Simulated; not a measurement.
# PaC2 (CaC2 type): from the first guess to the electronic structure, part 3 of 3

Task: find the zero-pressure cell of PaC2 (CaC2 type) and describe its electrons. This structure was made by substitution into a known type, so it needn't be the compound's stable form.

DFT PBEsol, scalar-relativistic, plane waves, PAW. The steps go on from the part before.

## Step 7: Next volume: 12.980 Å³/atom, shape and atoms relaxed

input.yaml

```yaml
crystal:
  lattice:
    - [-1.7883983893, 1.7883983893, 3.0437011679]
    - [1.7883983893, -1.7883983893, 3.0437011679]
    - [1.7883983893, 1.7883983893, -3.0437011679]
  atoms:
    - { symbol: Pa, position: [0.0, 0.0, 0.0], spin: 0.05 }
    - { symbol: C, position: [0.3878404098, 0.3878404098, 0.0] }
    - { symbol: C, position: [0.6121595902, 0.6121595902, 0.0] }
basis:
  ecutwfc: 420
  ecutrho_ratio: 4
kpoints:
  mp_grid: { grid: [12, 12, 12] }
hamiltonian:
  xc: pbesol
scf:
  occupations: { method: gaussian, width: 0.05 }
output:
  forces: true
  stress: true
  eigenvalues: true
  populations: true
magnetization:
  spin_polarized: true
relax:
  f_tol: 0.01
  max_steps: 40
  cell: { stress_tol: 0.1, fix: [volume] }
```

Log (excerpt; [...] marks lines left out):

```text
Warning: where an SCF of this run starts from atoms to list the orders of its open shells, Pa (site 0, from 0) starts with 1.24 μB on its 5f shell, in the place of the 0.05 μB that the deck gives it: an open f shell starts with all that it can hold by Hund's first rule. To start from [...]
Warning: RAYON_NUM_THREADS=4 ignored (pool sized by the plan → 4); use --threads N
Pa: projections on atomic orbitals take those of the free atom [Xe 4f14 5d10] 5f2 6s2 6p6 6d1 7s2, of charge +0.00 (hamiltonian.pseudopotentials.projection_atoms); the dataset's partial waves leave at most 6.5e-5 of an orbital's norm unspanned inside its sphere
band count auto-derived: 20 (N_el = 21.0; filled up to band 11; 15 by the electrons, moments and atoms)
[...]
WARN: the starting moments were not kept: the SCF closed with an absolute magnetisation of 1.2e-5 μB, where they sum to 0.05 μB in size (1 site). That is at most 0.1 of that sum. Measured as dr2_m measures the in/out step, that magnetisation stands 2.2e-11 eV from none, at or under the [...]
  cell:  # Å, volume = 38.9395 Å³
    - [-1.7888961988301917, 1.7888961988301917, 3.0420074166038287]
    - [1.7888961988301917, -1.7888961988301917, 3.0420074166038287]
    - [1.7888961988301917, 1.7888961988301917, -3.0420074166038287]
  atoms:
    - { symbol: Pa, position: [6.307916714551871e-21, 6.307916714551891e-21, 2.3977897863563602e-35] }
    - { symbol: C, position: [0.38789985559035156, 0.38789985559035156, -4.017258917573368e-35] }
    - { symbol: C, position: [0.6121001444096483, 0.6121001444096483, 5.849126927766213e-35] }
--- Löwdin populations: 3 sites ---
  site symbol       q [e]    m [muB]
     0     Pa     12.7000     0.0000
     1      C      4.1204    -0.0000
     2      C      4.1204    -0.0000
  spilling = 0.002823 (of n_electrons = 21.000000)
```

It took 60 s on 4 threads of an x86-64 CPU, shared host; peak memory 0.57 GiB.

How the relaxation went:

```csv
step,energy from step 1 (meV/atom),largest force component (eV/Å),pressure (GPa),volume (Å³/atom)
1,0.0,0.060,-0.88,12.980
2,0.0,0.033,-0.77,12.980
3,0.0,0.010,-0.75,12.980
4,0.0,0.010,-0.75,12.980
```

Step 1 is the start. Step 4 repeats the geometry before it on a plane-wave basis chosen anew for the final cell, which leaves the energy as it was.

In short: volume 12.980 Å³/atom, pressure -0.75 GPa, metallic, no moment left.

## Step 8: Next volume: 12.930 Å³/atom, shape and atoms relaxed

input.yaml

```yaml
crystal:
  lattice:
    - [-1.7865883158, 1.7865883158, 3.0380828752]
    - [1.7865883158, -1.7865883158, 3.0380828752]
    - [1.7865883158, 1.7865883158, -3.0380828752]
  atoms:
    - { symbol: Pa, position: [0.0, 0.0, 0.0], spin: 0.05 }
    - { symbol: C, position: [0.3878998556, 0.3878998556, 0.0] }
    - { symbol: C, position: [0.6121001444, 0.6121001444, 0.0] }
basis:
  ecutwfc: 420
  ecutrho_ratio: 4
kpoints:
  mp_grid: { grid: [12, 12, 12] }
hamiltonian:
  xc: pbesol
scf:
  occupations: { method: gaussian, width: 0.05 }
output:
  forces: true
  stress: true
  eigenvalues: true
  populations: true
magnetization:
  spin_polarized: true
relax:
  f_tol: 0.01
  max_steps: 40
  cell: { stress_tol: 0.1, fix: [volume] }
```

Log (excerpt; [...] marks lines left out):

```text
Warning: where an SCF of this run starts from atoms to list the orders of its open shells, Pa (site 0, from 0) starts with 1.24 μB on its 5f shell, in the place of the 0.05 μB that the deck gives it: an open f shell starts with all that it can hold by Hund's first rule. To start from [...]
Warning: RAYON_NUM_THREADS=4 ignored (pool sized by the plan → 4); use --threads N
Pa: projections on atomic orbitals take those of the free atom [Xe 4f14 5d10] 5f2 6s2 6p6 6d1 7s2, of charge +0.00 (hamiltonian.pseudopotentials.projection_atoms); the dataset's partial waves leave at most 6.5e-5 of an orbital's norm unspanned inside its sphere
band count auto-derived: 20 (N_el = 21.0; filled up to band 11; 15 by the electrons, moments and atoms)
[...]
WARN: the starting moments were not kept: the SCF closed with an absolute magnetisation of 1.1e-5 μB, where they sum to 0.05 μB in size (1 site). That is at most 0.1 of that sum. Measured as dr2_m measures the in/out step, that magnetisation stands 1.6e-11 eV from none, at or under the [...]
  cell:  # Å, volume = 38.7890 Å³
    - [-1.7861184494754299, 1.7861184494754299, 3.0396815156449706]
    - [1.7861184494754299, -1.7861184494754299, 3.0396815156449706]
    - [1.7861184494754299, 1.7861184494754299, -3.0396815156449706]
  atoms:
    - { symbol: Pa, position: [-7.434802205200021e-22, -7.434802205202111e-22, -3.223452136464795e-34] }
    - { symbol: C, position: [0.3878624796545799, 0.3878624796545799, -5.130395723599935e-35] }
    - { symbol: C, position: [0.6121375203454202, 0.6121375203454202, -3.7641867685736934e-35] }
--- Löwdin populations: 3 sites ---
  site symbol       q [e]    m [muB]
     0     Pa     12.7033     0.0000
     1      C      4.1187     0.0000
     2      C      4.1187     0.0000
  spilling = 0.002828 (of n_electrons = 21.000000)
```

Run time: 61 s. Hardware: 4 threads of an x86-64 CPU, shared host; peak memory 0.58 GiB.

The steps of the relaxation:

```csv
step,energy from step 1 (meV/atom),largest force component (eV/Å),pressure (GPa),volume (Å³/atom)
1,0.0,0.048,0.12,12.930
2,0.0,0.027,0.02,12.930
3,0.0,0.009,0.02,12.930
4,0.0,0.009,0.02,12.930
```

Step 1 is the start. Step 4 repeats the geometry before it on a plane-wave basis chosen anew for the final cell, which leaves the energy as it was.

This gives: volume 12.930 Å³/atom, pressure 0.02 GPa, metallic, no moment left.

## Step 9: The way to zero pressure

| step | level | mesh | relaxed | volume (Å³/atom) | pressure (GPa) |
| --- | --- | --- | --- | --- | --- |
| 2 | PBEsol | 8×8×8 | nothing | 13.900 | 14.47 |
| 3 | PBEsol | 8×8×8 | shape, atoms | 13.900 | -11.79 |
| 4 | PBEsol | 8×8×8 | shape, atoms | 13.205 | -3.85 |
| 5 | PBEsol | 8×8×8 | shape, atoms | 12.928 | 0.06 |
| 6 | PBEsol | 12×12×12 | shape, atoms | 12.928 | 0.02 |
| 7 | PBEsol | 12×12×12 | shape, atoms | 12.980 | -0.75 |
| 8 | PBEsol | 12×12×12 | shape, atoms | 12.930 | 0.02 |

How the cell compares, before and after:

| cell as typed | before | after | change |
| --- | --- | --- | --- |
| a (Å) | 4.012 | 3.952 | -1.5 % |
| b (Å) | 4.012 | 3.952 | -1.5 % |
| c (Å) | 4.012 | 3.952 | -1.5 % |
| α (°) | 125.00 | 126.27 | +1.27° |
| β (°) | 125.00 | 126.27 | +1.27° |
| γ (°) | 81.54 | 79.45 | -2.09° |
| volume (Å³/atom) | 13.900 | 12.930 | -7.0 % |
| shortest distance (Å) | 1.142 | 1.363 | +19.4 % |
| space group | I4/mmm | I4/mmm | same |

## Step 10: A single point with the electronic structure

input.yaml

```yaml
crystal:
  lattice:
    - [-1.7861184495, 1.7861184495, 3.0396815156]
    - [1.7861184495, -1.7861184495, 3.0396815156]
    - [1.7861184495, 1.7861184495, -3.0396815156]
  atoms:
    - { symbol: Pa, position: [0.0, 0.0, 0.0], spin: 0.05 }
    - { symbol: C, position: [0.3878624797, 0.3878624797, 0.0] }
    - { symbol: C, position: [0.6121375203, 0.6121375203, 0.0] }
basis:
  ecutwfc: 420
  ecutrho_ratio: 4
kpoints:
  mp_grid: { grid: [12, 12, 12] }
  band_path:
    path:
      - [[0.0, 0.0, 0.0], [0.0, 0.0, 0.5], [0.25, 0.25, 0.25], [0.0, 0.5, 0.0], [0.0, 0.0, 0.0], [0.5, 0.5, -0.5], [0.33631859, 0.66368141, -0.33631859]]
      - [[-0.33631859, 0.33631859, 0.33631859], [0.0, 0.0, 0.0]]
      - [[0.0, 0.0, 0.5], [-0.17263719, 0.17263719, 0.5]]
      - [[0.5, 0.5, -0.17263719], [0.5, 0.5, -0.5]]
    npoints: 14
hamiltonian:
  xc: pbesol
scf:
  occupations: { method: gaussian, width: 0.05 }
  lower_state_search: "off"
  n_extra_bands: 18
output:
  forces: true
  stress: true
  eigenvalues: true
  populations: true
  hubbard: { sites: [{ species: Pa, l: f }] }
  dos: { projected: true, de: 0.02, nscf_kmesh: { grid: [18, 18, 18] } }
  bader: false
magnetization:
  spin_polarized: true
checkpoint:
  read: start.run
  write: ck
  compress: false
  write_wavefunctions: false
  write_every: 100000
```

start.run is the folder with the converged state of an earlier run on this cell.

Log:

```text
Warning: RAYON_NUM_THREADS=4 ignored (pool sized by the plan → 4); use --threads N
Pa: projections on atomic orbitals take those of the free atom [Xe 4f14 5d10] 5f2 6s2 6p6 6d1 7s2, of charge +0.00 (hamiltonian.pseudopotentials.projection_atoms); the dataset's partial waves leave at most 6.5e-5 of an orbital's norm unspanned inside its sphere
scf.n_extra_bands = 18 over 11 filled bands (N_el = 21.0): the run solves 29 bands
[... 7 set-up lines as earlier in the session ...]
Crystal: 3 atoms, lattice volume = 38.789 Å³
Basis set: ecut = 420 eV, 763 PW (Γ), exchange–correlation on 54×54×54 points (8 copies of the dense FFT grid, shifted against one another)
Bands: 29, of which v1, the nominal top of the filled ones, is band 11 counted from 1 (10 counted from 0)
[... 2 set-up lines as earlier in the session ...]
Magnetic group: BNS 139.531 (UNI 1191), of the structure as read, at distance tolerance 3.4e-5 Å
k-points: 163 of 1728
[... 8 set-up lines as earlier in the session ...]
Starting moments: Σ|m| = 0.05 μB on 1 of 3 sites; this step starts from the density that it was given
[... 2 set-up lines as earlier in the session ...]
iter 1 solved again at ethr=2.56e-8 eV; its pass at ethr=3.10e-3 eV (dr2=5.39e-6 eV) is discarded
SCF iter   1: F=—  HF=-13961.134992 eV  |F-HF|=—  |Δ(HF+E_count)|=         —  Δρ=1.67e-7 (↑1.67e-7 ↓1.66e-7)  dr2=6.71e-11  dr2_m=2.59e-16  M=0.000 μB ∫|m|=0.000 μB  β_m=0.30  ethr=2.56e-8  ⟨swp⟩=3.6  Hψ=73090  notcnv=0
eigensolver tolerance schedule: the retry pair's looser diagonalisation over-reported the residual by 80269.49 of it (diagonalisation noise at 1.98 of the residual, at the tolerance the schedule requests for it); recorded, not acted on — ethr = c·dr2/N_el stays at c = 1.0e-1
preconditioner: auto → Kerker (q_TF=auto, 2.463 Å⁻¹)  [metal: Δε(μ)=0.008 eV  Ē_g=17.283 eV  σ=0.050 eV  W_gap=0.09  n_scr=10 (ndim 8)  ℏωp=26.0 eV  f_vac=0.000  D(μ)=2.99/eV (n_scr^D=34)]
spin=Collinear: Kerker preconditioning applied to the charge; magnetization (m = ρ↑ − ρ↓) channel mixes plain (no charge-response kernel on spin).
SCF iter   2: F=-13961.134992 eV  HF=-13961.134992 eV  |F-HF|=2.36e-11  |Δ(HF+E_count)|=   2.21e-8  Δρ=9.50e-8 (↑9.50e-8 ↓9.44e-8)  dr2=2.25e-11  dr2_m=5.18e-17  M=0.000 μB ∫|m|=0.000 μB  ethr=1.00e-12  ⟨swp⟩=6.1  Hψ=31899  notcnv=0
WARN: the starting moments were not kept: the SCF closed with an absolute magnetisation of 1.1e-8 μB, where they sum to 0.05 μB in size (1 site). That is at most 0.1 of that sum. Measured as dr2_m measures the in/out step, that magnetisation stands 2.5e-17 eV from none, at or under the dr2_threshold of 1.0e-7 eV: it is no larger than a step whose dr2_m would equal this threshold. The system may hold no moment; this SCF shows only that its start led to no more than that. This SCF took its magnetisation from a saved state (the deck's checkpoint.read, a session's seed or a resume), or from the single point or search that the run made first, and not from the starting moments. Where the run's atoms have moved since that state, how it is taken is a key of its own (checkpoint.density_extrapolation: follow_atoms, where typed, takes the whole of its magnetisation to them with its atoms, but for some exceptions; the density_extrapolation keyword of a session's seed is the same key). To be rid of a resumed run's state, run its deck in a fresh run directory. To be rid of the state of a single point that the run made first, give starting moments in the input or, where a deck that gives them still makes one, type scf.lower_state_search: off. To try another start, run it without that state.
SCF 1 converged in 2 iterations: F = -13961.134992 eV  dr2 = 2.25e-11
NSCF: frozen V_eff on 130 k-points
NSCF: frozen V_eff on 480 k-points
SCF converged after 2 iterations
Magnetization: 0.0000 μB (10.5000 up, 10.5000 down)
Absolute magnetization: 0.0000 μB (∫|ρ↑−ρ↓|, with the PAW one-centre terms)
Spin contamination: 0.0000 ħ² per cell (⟨S²⟩ above its minimum at these occupations)
Per-site moments (μB) at R_I (Å): [(5.508588007902859e-9, 0.9726571883645678), (1.3740216041760636e-10, 0.5624228736408643), (1.3740215263427957e-10, 0.5624228736408643)]
Free energy (F): -13961.134992 eV
Harris-Foulkes:  -13961.134992 eV  (|F-HF|=2.36e-11)
Internal energy: -13961.131257 eV  (E = F + TS)
E sigma→0 (E₀):  -13961.133124 eV
Entropy (-TS):   -0.003735 eV (-1.245 meV/atom)
Fermi energy:    16.062204 eV
--- Per-component energies (eV) ---
  E_band       = 77.123517
  E_kinetic    = 428.277339
  E_local      = -444.774909  (includes V_loc(G=0)·N_el)
  E_nonlocal   = 243.457760
  E_hartree    = 131.961338
  E_xc         = -331.734668
  E_vxc        = -300.205711  (∫ρ·V_xc dr)
  E_paw        = -12469.034001  (= ΣΔE_a)
  E_vpaw       = -113.553687  (= ΣTr[D̂ρ^β])
  E_aug_tail   = 0.000019  (compensation charges beyond the density's cutoff)
  E_ewald      = -1519.484099
  E_core_change = 0.199963  (= ΣΔE_core)
  E_smearing   = -0.003735  (= −TS)
  E_closure    = -0.000000  (closes the sum)
  Σ components = -13961.134992   (vs F -13961.134992, Δ=0.00e0)
--- Forces (eV/Å), atoms counted from 1 ---
  atom   1  Pa     0.00000000     0.00000000     0.00000000
  atom   2  C      0.00000000     0.00000000    -0.00925702
  atom   3  C      0.00000000    -0.00000000     0.00925702
  max |Σ_I F_I| component: 1.26e-29 eV/Å
--- Stress (GPa, compression-positive) ---
        0.013312       0.000000       0.000000
        0.000000       0.013312       0.000000
       -0.000000       0.000000       0.024801
  P = ⅓ Tr σ = 0.0171 GPa (0.171 kbar)
--- Band table (eV; the first three rows and the last of 326) ---
  k-point 0 ↑: bands = ["-25.4386", "-1.5400", "-1.5400", "-1.4628", "0.9569", "10.0783", "10.5952", "12.7396", "12.7396", "14.8112", "14.8112", "15.8483", "16.5110", "17.9755", "18.1638", "18.1638", "19.3845", "19.3845", "19.4943", "19.6093", "20.1880", "26.2680", "26.9803", "26.9803", "28.2738", "30.8130", "38.9658", "38.9658", "39.7646"]
  k-point 1 ↑: bands = ["-25.4270", "-1.9010", "-1.6143", "-1.4948", "1.4378", "10.1195", "10.5325", "12.1552", "12.7520", "14.4147", "15.1049", "16.0698", "16.8329", "18.0553", "18.0653", "18.2675", "18.6627", "19.4754", "19.6631", "19.9280", "21.6731", "26.1926", "26.2672", "27.3975", "28.1623", "31.1318", "36.4850", "38.1856", "39.8167"]
  k-point 2 ↑: bands = ["-25.3956", "-2.4878", "-1.8116", "-1.5824", "2.2161", "10.1538", "10.4486", "11.3489", "12.8391", "13.6947", "15.7668", "16.5229", "17.3357", "17.7823", "18.2387", "18.3434", "18.5190", "19.8943", "19.9125", "20.5483", "24.1620", "24.5216", "26.4239", "27.8581", "28.4630", "31.5766", "33.8043", "35.8585", "39.0437"]
  k-point 162 ↓: bands = ["-25.3596", "-3.0202", "-1.8836", "-1.8836", "1.1966", "11.4017", "12.7910", "12.7910", "13.3585", "14.2177", "17.2681", "17.4834", "17.5124", "17.5124", "17.5947", "18.9886", "18.9886", "20.1633", "20.1633", "21.3753", "21.7583", "23.1428", "23.1428", "28.0691", "28.5027", "31.6777", "31.6777", "32.1401", "32.2493"]
--- Löwdin populations: 3 sites ---
  site symbol       q [e]    m [muB]
     0     Pa     12.7033     0.0000
     1      C      4.1187     0.0000
     2      C      4.1187     0.0000
  spilling = 0.002828 (of n_electrons = 21.000000)
--- Occupation matrices: 1 shell (Löwdin-built; ε = 2.00e-2, provisional) ---
  Pa0 f_5F: site group D4h (4/mmm)
  Pa0 f_5F up     Tr n = 0.8411  λ = 0.066 0.066 0.076 0.116 0.116 0.165 0.236  [3× z(x2-y2) 0.33 Eu(0.67) | 2× xz2 0.43 Eu(1.00) | xyz 1.00 B1u(1.00) | z3 1.00 A2u(1.00)]
  Pa0 f_5F dn     Tr n = 0.8411  λ = 0.066 0.066 0.076 0.116 0.116 0.165 0.236  [3× z(x2-y2) 0.33 Eu(0.67) | 2× xz2 0.43 Eu(1.00) | xyz 1.00 B1u(1.00) | z3 1.00 A2u(1.00)]
  Tr n, λ and their labels are of the run-group-symmetrised matrices; stabiliser: 32 of 32 elements of G0×{1,Θ} (closed), max defect 5.1e-9 at τ = 4.2e-3
```

It took 34 s on 4 threads of an x86-64 CPU, shared host; peak memory 0.82 GiB.

This gives: volume 12.930 Å³/atom, pressure 0.02 GPa, metallic, no moment left.

Levels next to the Fermi level at the named points, in eV from the Fermi level:

```csv
point,filled,empty
Γ ↑,-1.25 -1.25 -0.21,0.45 1.91 2.10
X ↑,-4.03 -2.66 -2.41,0.98 1.22 1.27
P ↑,-1.85 -1.14 -1.14,1.21 1.21 1.96
N ↑,-1.98 -0.48 -0.09,0.80 1.75 1.85
M ↑,-3.27 -2.70 -1.84,1.21 1.42 1.45
S ↑,-5.35 -4.60 -3.48,0.15 0.18 0.43
S0 ↑,-5.35 -4.60 -3.48,0.15 0.18 0.43
R ↑,-3.57 -2.95 -2.24,0.78 1.13 1.43
G ↑,-3.57 -2.95 -2.24,0.78 1.13 1.43
Γ ↓,-1.25 -1.25 -0.21,0.45 1.91 2.10
X ↓,-4.03 -2.66 -2.41,0.98 1.22 1.27
P ↓,-1.85 -1.14 -1.14,1.21 1.21 1.96
N ↓,-1.98 -0.48 -0.09,0.80 1.75 1.85
M ↓,-3.27 -2.70 -1.84,1.21 1.42 1.45
S ↓,-5.35 -4.60 -3.48,0.15 0.18 0.43
S0 ↓,-5.35 -4.60 -3.48,0.15 0.18 0.43
R ↓,-3.57 -2.95 -2.24,0.78 1.13 1.43
G ↓,-3.57 -2.95 -2.24,0.78 1.13 1.43
```

Bands that cross the Fermi level on the path (counted from 0), with the number of crossings: 9 ↑: 2, 10 ↑: 6, 11 ↑: 4, 9 ↓: 2, 10 ↓: 6, 11 ↓: 4.

The density of states, summed over windows 1 eV wide (Fermi level at zero):

| from | to | up | down | Pa 5f | C 2p | Pa 6d |
| --- | --- | --- | --- | --- | --- | --- |
| -7 | -6 | 0.38 | 0.38 | 0.03 | 0.25 | 0.16 |
| -6 | -5 | 0.68 | 0.68 | 0.06 | 0.64 | 0.29 |
| -5 | -4 | 0.80 | 0.80 | 0.08 | 1.00 | 0.34 |
| -4 | -3 | 1.11 | 1.11 | 0.15 | 1.34 | 0.45 |
| -3 | -2 | 0.66 | 0.66 | 0.18 | 0.72 | 0.22 |
| -2 | -1 | 0.59 | 0.59 | 0.29 | 0.49 | 0.30 |
| -1 | 0 | 0.81 | 0.81 | 0.74 | 0.46 | 0.39 |
| 0 | 1 | 1.28 | 1.28 | 1.90 | 0.32 | 0.31 |
| 1 | 2 | 2.86 | 2.86 | 5.47 | 0.10 | 0.13 |
| 2 | 3 | 1.81 | 1.81 | 3.03 | 0.25 | 0.25 |
| 3 | 4 | 1.20 | 1.20 | 1.19 | 0.51 | 0.55 |
| 4 | 5 | 1.01 | 1.01 | 0.47 | 0.69 | 0.71 |
| 5 | 6 | 0.68 | 0.68 | 0.14 | 0.32 | 0.76 |

How the shells are filled (orbitals counted by the eigenvalues of the occupation matrices):

```csv
shell,channel,electrons,over 0.8,0.2 to 0.8,under 0.2
Pa 5f (atom 1),up,0.84,0,1,6
Pa 5f (atom 1),down,0.84,0,1,6
```

## Step 11: What came out

This closing draws on all 3 parts. Changes of volume or cell count from the first structure of part 1.

| quantity | value |
| --- | --- |
| space group | I4/mmm (No. 139) |
| conventional cell | a = 3.572 Å, b = 3.572 Å, c = 6.079 Å, α = 90.00°, β = 90.00°, γ = 90.00° |
| volume | 12.930 Å³/atom |
| pressure | 0.02 GPa |
| gap | none (metal) |
| states at the Fermi level | about 2.1 (mean within 0.5 eV; 2.7 at the level itself) per eV per cell |

**Reading.** Over the 7 runs shown the cell moved from 13.90 to 12.93 Å³/atom, a change of -7.0 %, where the pressure is zero within 0.02 GPa. Relaxing shape and atoms at fixed volume gained 526 meV/atom in step 3. Bands cross the Fermi level, so it is a metal at this level; the largest share of the states at the Fermi level is Pa 5f (58 % of the projected weight, then C 2p with 25 %). Spin–orbit coupling is left out, though the cell holds Pa; in elements this heavy it can shift levels and gaps by tenths of an eV. A run loses the moments it was seeded with; other starts can end magnetic.
